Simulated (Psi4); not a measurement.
**A Psi4 job on InCl (SMILES [Cl][In])**

Wanted: energy and gradient of InCl.

Program for the calculation: Psi4 1.11.

**1. The molecule**

The species is InCl (2 atoms), meant as a singlet with charge 0. SMILES: `[Cl][In]`. Geometry: a GFN2-xTB relaxation, a rough one for these elements and not checked as a minimum.

Bond lengths: Cl1–In2 2.386 Å.

**2. The input as written**

Input file clin.xyz:

```xyz
2
ClIn
Cl     0.000000     0.000000     0.000000
In     0.000000     0.000000     2.385660
```

Input file clin.py:

```python
import psi4

psi4.set_memory(1600000000)
psi4.set_num_threads(1)
psi4.set_output_file('run.log', False)

with open('clin.xyz') as f:
    atoms = ''.join(f.readlines()[2:])
m = psi4.geometry('0 1\n' + atoms + 'no_reorient\nno_com')

psi4.set_options({
    'basis': 'def2-TZVPPD',
    'reference': 'rhf',
    'num_frozen_docc': 9,
    'mp2_type': 'conv',
    'scf_type': 'pk',
    'guess': 'huckel',
    'maxiter': 50,
})

energy_value = psi4.gradient("mp2", molecule=m)
print('gradient / Eh bohr^-1')
print(energy_value.np.round(6))
for k, v in sorted(psi4.core.scalar_variables().items()):
    print(f'{k:45s} {v:18.10f}')
```

Run with:

```console
$ python clin.py
```

run.log:

```text
h
    h
    h

    -----------------------------------------------------------------------

    Memory:     1.5 GiB
    Threads:    1
                ecpint, einsums, f̶o̶r̶t̶e̶, gauxc, gcp, g̶d̶m̶a̶, geometric, g̶p̶u̶_̶d̶f̶c̶c̶,
                i̶n̶t̶e̶g̶r̶a̶t̶o̶r̶x̶x̶, i̶p̶i̶, libefp, m̶d̶i̶, m̶p̶2̶d̶, m̶r̶c̶c̶, ooo,
                o̶p̶e̶n̶f̶e̶r̶m̶i̶o̶n̶p̶s̶i̶4̶, pcmsolver, p̶s̶i̶4̶f̶o̶c̶k̶c̶i̶, p̶s̶i̶x̶a̶s̶,
                p̶y̶e̶i̶n̶s̶u̶m̶s̶, r̶e̶s̶p̶, s̶i̶m̶i̶n̶t̶, s̶n̶s̶m̶p̶2̶,
                v̶2̶r̶d̶m̶_̶c̶a̶s̶s̶c̶f̶

gradient() will perform analytic gradient computation.

   => Loading Basis Set <=

    Name: DEF2-TZVPPD
    Role: ORBITAL
    Keyword: BASIS

    !!!  WARNING: ECP capability is in beta. Please check occupations closely.  !!!

         ---------------------------------------------------------
                                   SCF
                              RHF Reference
                        1 Threads,   1525 MiB Core
         ---------------------------------------------------------

  ==> Geometry <==

    Molecular point group: c2v
    Full point group: C_inf_v

    Geometry (in Angstrom), charge = 0, multiplicity = 1:

[... 91 lines left out ...]
   @RHF iter   1:  -648.60193748544532   -6.48602e+02   2.02250e-02 ADIIS/DIIS
[... 2 lines left out ...]
   @RHF iter   4:  -648.81205205512208   -2.87485e-03   1.75863e-04 ADIIS/DIIS
[... 2 lines left out ...]
   @RHF iter   7:  -648.81223084426483   -3.70694e-06   5.28567e-06 DIIS
[... 2 lines left out ...]
   @RHF iter  10:  -648.81223098704299   -2.30784e-10   7.82458e-08 DIIS
[... 2 lines left out ...]
   @RHF iter  13:  -648.81223098705846   -7.95808e-13   4.65141e-10 DIIS
[... 27 lines left out ...]
    Final Occupation by Irrep:
[... 10 lines left out ...]
    One-Electron Energy =               -1129.0673494146001303
[... 16 lines left out ...]
 Dipole X            :          0.0000000            0.0000000            0.0000000
[... 22 lines left out ...]
 OEINTS: Overlap, kinetic, potential, dipole, and quadrupole integrals
[... 51 lines left out ...]
  E_CONVERGENCE                 => 1e-08           !
[... 18 lines left out ...]
  MBIS_D_CONVERGENCE            => (empty)
[... 50 lines left out ...]
  R_CONVERGENCE                 => (empty)
[... 3 lines left out ...]
  SOCC                          => (empty)
  SOS_TYPE                      => (empty)
  SPIN_SCALE_TYPE               => NONE            !
  SS_SCALE                      => (empty)
  SYMMETRIZE                    => (empty)
  TPDM_ABCD_TYPE                => (empty)
  WFN                           => (empty)
  WFN_TYPE                      => OMP2            !
  WRITER_FILE_LABEL             => (empty)
  ZORA_BASIS_TOLERANCE          => (empty)
  ZORA_NR_DEBUG                 => (empty)
  ZORA_PRUNING_SCHEME           => (empty)
  ZORA_RADIAL_POINTS            => (empty)
  ZORA_SPHERICAL_POINTS         => (empty)

 ==============================================================================
 ==============================================================================
 ==============================================================================

                             MP2

 ==============================================================================
 ==============================================================================
 ==============================================================================

	MO spaces per irreps...

	IRREP   FC    OCC   VIR  FV
	==============================
	  A1     5     5    36    0
	  A2     0     1    10    0
	  B1     2     2    21    0
	  B2     2     2    21    0
	==============================

	Memory is   1600 MB
	Cost of iabc is     24 MB
	Cost of abcd is    112 MB
	Switching to the incore algorithm for iabc..
	Switching to the incore algorithm for abcd..
```

On the terminal:

```text
Traceback (most recent call last):
  File "clin.py", line 21, in <module>
    energy_value = psi4.gradient("mp2", molecule=m)
RuntimeError: Frozen core/virtual not implemented in OCC module analytic gradients
```

It took 3.9 s on 1 thread of INTEL XEON PLATINUM 8581C at 2.30GHz (Emerald Rapids), shared host; peak memory 0.46 GiB.

**3. What went wrong**

The job stopped with an error part of the way.

The log says `RuntimeError: Frozen core/virtual not implemented in OCC module analytic gradients`. As typed, the program can't run this.
